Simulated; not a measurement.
# ZrAs: from a guess to a relaxed structure, part 2 of 2

The task: take a trial cell of ZrAs to zero force and stress.

DFT PBE, scalar-relativistic, plane waves, PAW. Earlier steps stand in the parts before.

## Step 5: Full relaxation

The end of the coarse run is made exact in the group found at a tolerance of 0.06 Å and reduced to its primitive cell.

input.yaml

```yaml
crystal:
  lattice:
    - [4.6263676231, 0.0, 0.0]
    - [-2.3131838115, 4.0065518888, 0.0]
    - [0.0, 0.0, 5.3845607999]
  atoms:
    - { symbol: Zr, position: [0.3333333333, 0.6666666667, 0.75] }
    - { symbol: Zr, position: [0.6666666667, 0.3333333333, 0.25] }
    - { symbol: As, position: [0.3333333333, 0.6666666667, 0.25] }
    - { symbol: As, position: [0.6666666667, 0.3333333333, 0.75] }
basis:
  ecutwfc: 420
kpoints:
  mp_grid: { grid: [12, 12, 10] }
hamiltonian:
  xc: pbe
scf:
  occupations: { method: gaussian, width: 0.1 }
output:
  forces: true
  stress: true
  eigenvalues: true
  write_density: true
  write_potential: true
  elf: true
  volumetric_format: npy
relax:
  adjacent_minimum: "off"
  f_tol: 0.01
  max_steps: 80
  cell: { stress_tol: 0.05 }
```

The run is started by

```sh
> dft run input.yaml --threads 1 --pin off --max-ram 2048MiB --backend cpu --events-out ev --progress --plain --runs-dir out
```

The log of the run:

```text
Warning: RAYON_NUM_THREADS=1 ignored (pool sized by the plan → 1); use --threads N
Engine: dft, aarch64-unknown-linux-gnu
Pseudopotentials: kind: paw
Pseudopotential: Zr, paw, valence charge 12, recommended cutoff 420 eV (normal), Zr.paw
Pseudopotential: As, paw, valence charge 15, recommended cutoff 420 eV (normal), As.paw
Functional definition: PBE
  parameter kappa = 0.804
  parameter beta = 0.06672455060314922
  exchange = pbe_x(kappa = kappa, mu = beta*pi^2/3)
  correlation = pbe_c(beta = beta)
Crystal: 4 atoms, lattice volume = 99.807 Å³
Basis set: ecut = 420 eV, 1919 PW (Γ), exchange–correlation on 64×64×72 points (8 copies of the dense FFT grid, shifted against one another)
Bands: 33, of which v1, the nominal top of the filled ones, is band 27 counted from 1 (26 counted from 0)
Symmetry: 24 space group operations
Space group: P63/mmc (ITA 194), of the structure as read, at distance tolerance 4.6e-5 Å
k-points: 114 of 1440
Non-local potential: Zr, projectors of the file, l = 0: 3, l = 1: 2, l = 2: 2, l = 3: 2
Non-local potential: As, projectors of the file, l = 0: 2, l = 1: 2, l = 2: 3, l = 3: 1
PAW form: soft (Blöchl's): semilocal exchange-correlation on the pseudo side does not see the compensation charge
PAW one-centre angular grid: Zr, 590 points (default); XC on 64 Gauss nodes
PAW one-centre angular grid: As, 590 points (default); XC on 64 Gauss nodes
Initial density: superposition of atomic densities (neutral atoms: chi_scale 0, normalization atom), corrected by the library's trained network
Initial wavefunctions: pseudopotential atomic-orbital guess
Functional: x = pbe(κ = 0.804, μ = 0.2195149727645171), c = pbe(β = 0.06672455060314922)
SCF iter   1: F=—  HF=-18083.344410 eV  |F-HF|=—  |Δ(HF+E_count)|=         —  Δρ=3.05e-3  dr2=7.12e-3  ethr=1.77e-3  ⟨swp⟩=5.6  Hψ=14468  notcnv=0
preconditioner: auto → LDOS  [metal: Δε(μ)=0.006 eV  Ē_g=6.410 eV  σ=0.100 eV  W_gap=0.03  n_scr=22 (ndim 8)  ℏωp=15.8 eV  f_vac=0.055  D(μ)=3.98/eV (n_scr^D=22)  β→1.0]
SCF iter   2: F=—  HF=-18083.344176 eV  |F-HF|=—  |Δ(HF+E_count)|=   2.34e-4  Δρ=1.12e-3  dr2=7.51e-4  ethr=1.32e-5  ⟨swp⟩=2.0  Hψ=7763  notcnv=0
SCF iter   3: F=—  HF=-18083.344179 eV  |F-HF|=—  |Δ(HF+E_count)|=   2.98e-6  Δρ=2.78e-4  dr2=8.28e-5  ethr=1.39e-6  ⟨swp⟩=2.0  Hψ=6723  notcnv=0
SCF iter   4: F=—  HF=-18083.344234 eV  |F-HF|=—  |Δ(HF+E_count)|=   5.46e-5  Δρ=1.22e-4  dr2=1.45e-5  ethr=1.53e-7  ⟨swp⟩=2.0  Hψ=6497  notcnv=0
SCF iter   5: F=—  HF=-18083.344235 eV  |F-HF|=—  |Δ(HF+E_count)|=   1.70e-6  Δρ=3.15e-5  dr2=1.18e-6  ethr=2.68e-8  ⟨swp⟩=2.0  Hψ=6497  notcnv=0
SCF iter   6: F=-18083.344236 eV  HF=-18083.344236 eV  |F-HF|=3.19e-8  |Δ(HF+E_count)|=   5.49e-7  Δρ=6.80e-6  dr2=7.34e-8  ethr=1.85e-10  ⟨swp⟩=10.5  Hψ=26377  notcnv=0
SCF 1 converged in 6 iterations: F = -18083.344236 eV  dr2 = 7.34e-8
relax step   1: F+E_penalty+E_count = -18083.34423589 eV  Δ(F+E_penalty+E_count) = +0.000e0 eV  max|allowed force component| = 1.023e-16 eV/Å  Δτ_max = 0.0000 Å  P = -0.049 GPa  Ω = 99.807 Å³  (6 SCF iters, dr2 threshold 1.00e-7 eV, accepted)
Crystal: 4 atoms, lattice volume = 99.761 Å³
Basis set: ecut = 420 eV, 1931 PW (Γ), exchange–correlation on 64×64×72 points (8 copies of the dense FFT grid, shifted against one another)
Initial density: handed on by an earlier stage of this run
Initial wavefunctions: those handed on with the density
iter 1 solved again at ethr=1.18e-6 eV; its pass at ethr=3.10e-3 eV (dr2=6.38e-4 eV) is discarded
SCF iter   1: F=—  HF=-18083.345166 eV  |F-HF|=—  |Δ(HF+E_count)|=         —  Δρ=8.84e-4  dr2=1.01e-3  ethr=1.18e-6  ⟨swp⟩=2.9  Hψ=18869  notcnv=0
eigensolver tolerance schedule calibrated: the retry pair's looser diagonalisation under-reported the residual by θ = 0.37 (0.11/decade); ethr = c·dr2/N_el runs at the constant in force after the calibration composes with the one it found (an armed cap, an earlier calibration), c = 8.6e-2
preconditioner: auto → LDOS  [metal: Δε(μ)=0.004 eV  Ē_g=6.422 eV  σ=0.100 eV  W_gap=0.02  n_scr=22 (ndim 8)  ℏωp=15.8 eV  f_vac=0.056  D(μ)=3.91/eV (n_scr^D=22)  β→1.0]
SCF iter   2: F=—  HF=-18083.344754 eV  |F-HF|=—  |Δ(HF+E_count)|=   4.11e-4  Δρ=3.70e-4  dr2=6.56e-5  ethr=1.18e-6  ⟨swp⟩=2.0  Hψ=6848  notcnv=0
SCF iter   3: F=—  HF=-18083.344811 eV  |F-HF|=—  |Δ(HF+E_count)|=   5.71e-5  Δρ=6.95e-5  dr2=2.93e-6  ethr=1.04e-7  ⟨swp⟩=2.0  Hψ=6854  notcnv=0
SCF iter   4: F=-18083.344813 eV  HF=-18083.344813 eV  |F-HF|=4.62e-8  |Δ(HF+E_count)|=   1.76e-6  Δρ=1.60e-5  dr2=1.55e-7  ethr=6.35e-10  ⟨swp⟩=10.2  Hψ=29624  notcnv=0
SCF 2 converged in 4 iterations: F = -18083.344813 eV  dr2 = 1.55e-7
  Residual-converged pass: ⟨swp⟩=1.0  Hψ=4218  notcnv=0  max |occ|·‖R‖ = 7.0e-9 eV (tolerance 1.0e-8 eV)  dr2=1.55e-7  dr2_onsite=8.87e-8  max |Δocc| = 9.8e-11
relax step   2: F+E_penalty+E_count = -18083.34481312 eV  Δ(F+E_penalty+E_count) = -5.772e-4 eV  max|allowed force component| = 1.110e-16 eV/Å  Δτ_max = 0.0000 Å  P = +0.085 GPa  Ω = 99.761 Å³  energy of the carried Pulay correction = +3.412e-6 eV  (4 SCF iters, dr2 threshold 4.00e-7 eV, accepted)
Crystal: 4 atoms, lattice volume = 99.830 Å³
iter 1 solved again at ethr=1.86e-7 eV; its pass at ethr=3.10e-3 eV (dr2=1.01e-4 eV) is discarded
SCF iter   1: F=—  HF=-18083.345188 eV  |F-HF|=—  |Δ(HF+E_count)|=         —  Δρ=3.37e-4  dr2=1.52e-4  ethr=1.86e-7  ⟨swp⟩=2.9  Hψ=17735  notcnv=0
preconditioner: auto → LDOS  [metal: Δε(μ)=0.012 eV  Ē_g=6.408 eV  σ=0.100 eV  W_gap=0.07  n_scr=22 (ndim 8)  ℏωp=15.8 eV  f_vac=0.055  D(μ)=3.94/eV (n_scr^D=22)  β→1.0]
SCF iter   2: F=—  HF=-18083.345164 eV  |F-HF|=—  |Δ(HF+E_count)|=   2.37e-5  Δρ=1.43e-4  dr2=1.01e-5  ethr=1.86e-7  ⟨swp⟩=2.0  Hψ=6847  notcnv=0
SCF iter   3: F=—  HF=-18083.345167 eV  |F-HF|=—  |Δ(HF+E_count)|=   2.27e-6  Δρ=2.60e-5  dr2=4.94e-7  ethr=1.86e-8  ⟨swp⟩=2.0  Hψ=6852  notcnv=0
SCF iter   4: F=-18083.345167 eV  HF=-18083.345167 eV  |F-HF|=7.48e-8  |Δ(HF+E_count)|=   2.15e-7  Δρ=7.01e-6  dr2=4.40e-8  ethr=7.41e-10  ⟨swp⟩=9.3  Hψ=27864  notcnv=0
SCF 3 converged in 4 iterations: F = -18083.345167 eV  dr2 = 4.40e-8
relax step   3: F+E_penalty+E_count = -18083.34516670 eV  Δ(F+E_penalty+E_count) = -3.536e-4 eV  max|allowed force component| = 1.197e-16 eV/Å  Δτ_max = 0.0000 Å  P = -0.015 GPa  Ω = 99.830 Å³  energy of the carried Pulay correction = -4.715e-6 eV  (4 SCF iters, dr2 threshold 4.00e-7 eV, accepted)
Initial wavefunctions: pseudopotential atomic-orbital guess (no wavefunctions were taken with the density)
iter 1 solved again at ethr=3.50e-8 eV; its pass at ethr=3.10e-3 eV (dr2=1.89e-5 eV) is discarded
SCF iter   1: F=—  HF=-18083.345129 eV  |F-HF|=—  |Δ(HF+E_count)|=         —  Δρ=7.40e-6  dr2=4.18e-8  ethr=3.50e-8  ⟨swp⟩=3.3  Hψ=25083  notcnv=0
preconditioner: auto → LDOS  [metal: Δε(μ)=0.008 eV  Ē_g=6.408 eV  σ=0.100 eV  W_gap=0.05  n_scr=22 (ndim 8)  ℏωp=15.8 eV  f_vac=0.055  D(μ)=3.94/eV (n_scr^D=22)  β→1.0]
SCF iter   2: F=—  HF=-18083.345166 eV  |F-HF|=—  |Δ(HF+E_count)|=   3.78e-5  Δρ=4.60e-6  dr2=3.13e-8  ethr=7.73e-11  ⟨swp⟩=2.3  Hψ=7078  notcnv=0
SCF iter   3: F=—  HF=-18083.345166 eV  |F-HF|=—  |Δ(HF+E_count)|=   3.75e-8  Δρ=1.27e-6  dr2=8.43e-10  ethr=5.80e-11  ⟨swp⟩=2.0  Hψ=6626  notcnv=0
SCF iter   4: F=—  HF=-18083.345166 eV  |F-HF|=—  |Δ(HF+E_count)|=  6.69e-10  Δρ=2.74e-7  dr2=7.89e-11  ethr=1.56e-12  ⟨swp⟩=2.0  Hψ=6628  notcnv=0
SCF iter   5: F=-18083.345166 eV  HF=-18083.345166 eV  |F-HF|=3.64e-12  |Δ(HF+E_count)|=  1.09e-11  Δρ=7.33e-8  dr2=7.10e-12  ethr=1.00e-12  ⟨swp⟩=6.0  Hψ=17135  notcnv=0
SCF 4 converged in 5 iterations: F = -18083.345166 eV  dr2 = 7.10e-12
relax step   4: F+E_penalty+E_count = -18083.34516642 eV  Δ(F+E_penalty+E_count) = +2.817e-7 eV  max|allowed force component| = 9.743e-17 eV/Å  Δτ_max = 0.0000 Å  P = -0.016 GPa  Ω = 99.830 Å³  stress off target by 2.10e-2 GPa  SCF on the basis re-selected at this cell (its energy is not comparable with the rows above)  (5 SCF iters)
basis re-selected at this cell: Δ(F+E_penalty+E_count) = +2.817e-7 eV, ΔP = -0.000 GPa vs the last step (what re-selecting the basis moved, of the pressure what is left beyond the Pulay correction that the steps carried, after the strain that the cell walked since its last selection, with what the two solves' SCF thresholds leave and, on support functions, any second-order correction that the steps lacked; it is no measure of the basis error at this ecutwfc). This SCF's stress stands 2.10e-2 GPa from its target on what of the cell is left free (relax.cell.stress_tol is 5.00e-2 GPa) and its largest allowed force component is 9.74e-17 eV/Å (relax.f_tol is 1.00e-2 eV/Å): within both
SCF converged after 5 iterations
Free energy (F): -18083.345166 eV
Harris-Foulkes:  -18083.345166 eV  (|F-HF|=3.64e-12)
Internal energy: -18083.325449 eV  (E = F + TS)
E sigma→0 (E₀):  -18083.335308 eV
Entropy (-TS):   -0.019718 eV (-4.929 meV/atom)
Fermi energy:    11.032725 eV
--- Per-component energies (eV) ---
  E_band       = -732.881164
  E_kinetic    = 874.215992
  E_local      = -5525.136786  (includes V_loc(G=0)·N_el)
  E_nonlocal   = -1180.722169
  E_hartree    = 2669.277275
  E_xc         = -482.936612
  E_vxc        = -542.076606  (∫ρ·V_xc dr)
  E_paw        = -9579.227768  (= ΣΔE_a)
  E_vpaw       = 302.283710  (= ΣTr[D̂ρ^β])
  E_aug_tail   = 0.000068  (compensation charges beyond the density's cutoff)
  E_ewald      = -4858.795449
  E_smearing   = -0.019718  (= −TS)
  E_closure    = -0.000000  (closes the sum)
  Σ components = -18083.345166   (vs F -18083.345166, Δ=0.00e0)
--- Forces (eV/Å), atoms counted from 1 ---
  atom   1  Zr    -0.00000000    -0.00000000     0.00000000
  atom   2  Zr     0.00000000     0.00000000     0.00000000
  atom   3  As    -0.00000000    -0.00000000     0.00000000
  atom   4  As     0.00000000     0.00000000     0.00000000
  max |Σ_I F_I| component: 5.44e-17 eV/Å
--- Stress (GPa, compression-positive) ---
       -0.012763       0.000000       0.000000
        0.000000      -0.012763       0.000000
        0.000000       0.000000      -0.021024
  P = ⅓ Tr σ = -0.0155 GPa (-0.155 kbar)
--- Band table (eV; the first three rows and the last of 114) ---
  k-point 0: bands = ["-38.6169", "-38.5986", "-24.5029", "-24.4998", "-24.4754", "-24.4754", "-24.4751", "-24.4751", "-24.4744", "-24.4744", "-24.4712", "-24.4712", "-16.7536", "-16.7041", "-16.7041", "-16.6400", "-16.6400", "-16.5948", "-1.1282", "-0.0021", "7.4180", "7.4655", "7.4655", "7.8003", "7.8003", "10.3585", "10.3585", "10.9000", "11.1402", "12.6032", "12.6032", "13.3827", "14.1906"]
  k-point 1: bands = ["-38.6164", "-38.5990", "-24.5033", "-24.5003", "-24.4755", "-24.4755", "-24.4754", "-24.4754", "-24.4740", "-24.4740", "-24.4712", "-24.4712", "-16.7496", "-16.7025", "-16.7025", "-16.6415", "-16.6415", "-16.5986", "-1.0789", "0.0059", "7.2910", "7.4464", "7.4464", "7.7465", "7.7465", "10.0716", "10.4856", "10.4856", "11.5682", "12.6546", "12.6546", "13.9254", "14.4195"]
  k-point 2: bands = ["-38.6150", "-38.6002", "-24.5043", "-24.5018", "-24.4758", "-24.4758", "-24.4757", "-24.4757", "-24.4734", "-24.4734", "-24.4713", "-24.4713", "-16.7380", "-16.6978", "-16.6978", "-16.6459", "-16.6459", "-16.6097", "-0.9379", "0.0173", "7.0048", "7.3985", "7.3985", "7.6199", "7.6199", "9.0380", "10.8262", "10.8262", "11.8464", "12.7697", "12.7697", "14.2923", "14.9627"]
  k-point 113: bands = ["-38.6065", "-38.6065", "-24.5080", "-24.5080", "-24.4744", "-24.4744", "-24.4731", "-24.4731", "-24.4722", "-24.4722", "-24.4714", "-24.4714", "-16.7756", "-16.7756", "-16.6899", "-16.6899", "-16.5958", "-16.5958", "0.2456", "0.2456", "5.9359", "5.9359", "7.6186", "7.6186", "8.1124", "8.1124", "10.7367", "10.7367", "12.7191", "12.7191", "12.8372", "12.8372", "13.3749"]
--- Relaxed structure (3 steps of the walk, 3 accepted, 1 SCFs on fresh bases) ---
  F+E_penalty+E_count = -18083.34516642 eV   max|allowed force component| = 9.743e-17 eV/Å   (the final SCF, on the basis selected at the relaxed cell)
  cell:  # Å, volume = 99.8297 Å³
    - [4.633737632401981, -2.8913573938783984e-11, 0.0]
    - [-2.3168688161759508, 4.01293450414653, 0.0]
    - [0.0, 0.0, 5.368665395422748]
  atoms:
    - { symbol: Zr, position: [0.3333333333333334, 0.6666666666666669, 0.7499999999999999] }
    - { symbol: Zr, position: [0.6666666666666667, 0.33333333333333337, 0.24999999999999997] }
    - { symbol: As, position: [0.3333333333333334, 0.6666666666666669, 0.24999999999999997] }
    - { symbol: As, position: [0.6666666666666667, 0.33333333333333337, 0.7499999999999999] }
```

Wall time 97 s (1 thread of Arm Neoverse V1, shared host); peak memory 0.57 GiB.

The steps of the relaxation:

```csv
step,energy from step 1 (eV/cell),largest force component (eV/Å),pressure (GPa),volume (Å³)
1,0.0000,0.0000,-0.05,99.81
2,-0.0006,0.0000,0.08,99.76
3,-0.0009,0.0000,-0.02,99.83
4,-0.0009,0.0000,-0.02,99.83
```

Step 1 is the start. Step 4 repeats the geometry before it on a plane-wave basis chosen anew for that cell, so its energy need not be comparable with the rows above.

|  | before | after | change |
| --- | --- | --- | --- |
| a (Å) | 4.626 | 4.634 | +0.2 % |
| b (Å) | 4.626 | 4.634 | +0.2 % |
| c (Å) | 5.385 | 5.369 | -0.3 % |
| volume (Å³/atom) | 24.95 | 24.96 | 0.0 % |
| shortest distance (Å) | 2.671 | 2.675 | +0.2 % |
| space group (0.01 Å) | P6_3/mmc | P6_3/mmc | same |

Forces and stress were held to the start's 24 operations: a distortion of lower symmetry was not tested.

Density in a lattice plane of the grid's cell (edges 4.63 and 5.37 Å, at 0.333 of the third edge), which holds Zr and As.

Values in e/Å³, 12 rows by 10 columns:
```
 0.11  0.07  0.07  0.09  0.17  0.34  0.65  0.74  0.43  0.21
 0.15  0.10  0.09  0.12  0.26  0.69  5.16  7.76  1.30  0.35
 0.18  0.12  0.11  0.15  0.32  1.09 16.64 26.07  3.00  0.44
 0.15  0.10  0.09  0.12  0.26  0.68  4.66  6.95  1.23  0.35
 0.11  0.07  0.07  0.09  0.17  0.34  0.63  0.71  0.43  0.21
 0.09  0.08  0.07  0.08  0.12  0.20  0.32  0.35  0.24  0.14
 0.11  0.11  0.11  0.11  0.12  0.26  0.83  1.01  0.41  0.15
 0.15  0.16  0.16  0.15  0.20  0.96  3.45  3.91  1.77  0.30
 0.18  0.18  0.19  0.18  0.26  1.68  3.87  3.38  2.90  0.45
 0.15  0.16  0.16  0.15  0.20  0.96  3.34  3.73  1.77  0.30
 0.11  0.11  0.11  0.11  0.12  0.27  0.83  1.01  0.41  0.15
 0.09  0.07  0.07  0.08  0.11  0.19  0.31  0.34  0.23  0.13
```
Columns run along the first of these edges and rows up along the second, over one cell in 10 and 12 even steps from the bottom left corner. Atoms in the plane (fractional): Zr at (0.67, 0.25), As at (0.67, 0.75).

ELF in the same plane.

Ten even steps from ' ' (0.05) to '@' (0.80):
```
::..      ....--==**################++==
--..        ..==**%%%%%%######%%%%%%##++
--..        ..==##%%%%##**++++**##%%%%**
--..        ..++##%%##++::....--**%%%%##
--..        ..++##%%##==..::..::**%%%%##
--..        ..++##%%##++::....--**%%%%##
--..        ..==##%%%%##++==++**##%%%%**
--..        ..==**%%%%%%######%%%%%%##++
::..      ....--++**################**==
::::::::::::::::--------========------::
::----==------::........::::::::........
--==++++++++==::..  ..==##%%%%**--..  ..
--++********++::....++%%@@@@@@@@##==....
--**########++::..--%%@@##==++@@@@**::..
--**########++::..==@@@@++  ..##@@##::..
--**########++::..--%%@@##==++@@@@**::..
--++********++::....++@@@@@@@@@@%%==....
--==++++++++==::..  ..==##%%##**--..  ..
::----==------::........::--::::........
::::::::::::::::----------==----------::
```
Columns run along the first of these edges and rows up along the second, over one cell in 20 and 20 even steps from the bottom left corner. Atoms in the plane (fractional): Zr at (0.67, 0.25), As at (0.67, 0.75).

Both are smooth fields of the valence electrons: close to the nuclei they are not physical.

The highest ELF values outside the cores: 0.71 on the As–Zr line, 1.1 Å from As; 0.71 in the shell around As, 1.0 Å from As.

## Step 6: Outcome

The summary covers parts 1 to 2. Changes of volume or cell count from the first structure of part 1.

| quantity | value |
| --- | --- |
| symmetry at the end (tolerance 0.05 Å) | space group P6_3/mmc (No. 194) |
| conventional cell | a = 4.634 Å, b = 4.634 Å, c = 5.369 Å, α = 90.00°, β = 90.00°, γ = 120.00° |
| volume | 24.96 Å³/atom |
| energy over the elements | -0.85 eV/atom |
| gap on the mesh | none (metal) |

In words: The symmetry goes from space group P6_3mc (No. 186) to space group P6_3/mmc (No. 194), and the volume per atom grows by 13.8 % from the first guess. It lies below the elements, which doesn't yet make it stable: competing phases were not computed in this session. No finished test with a distortion of lower symmetry is shown, so the end may be a saddle point. Other magnetic orders were not searched.
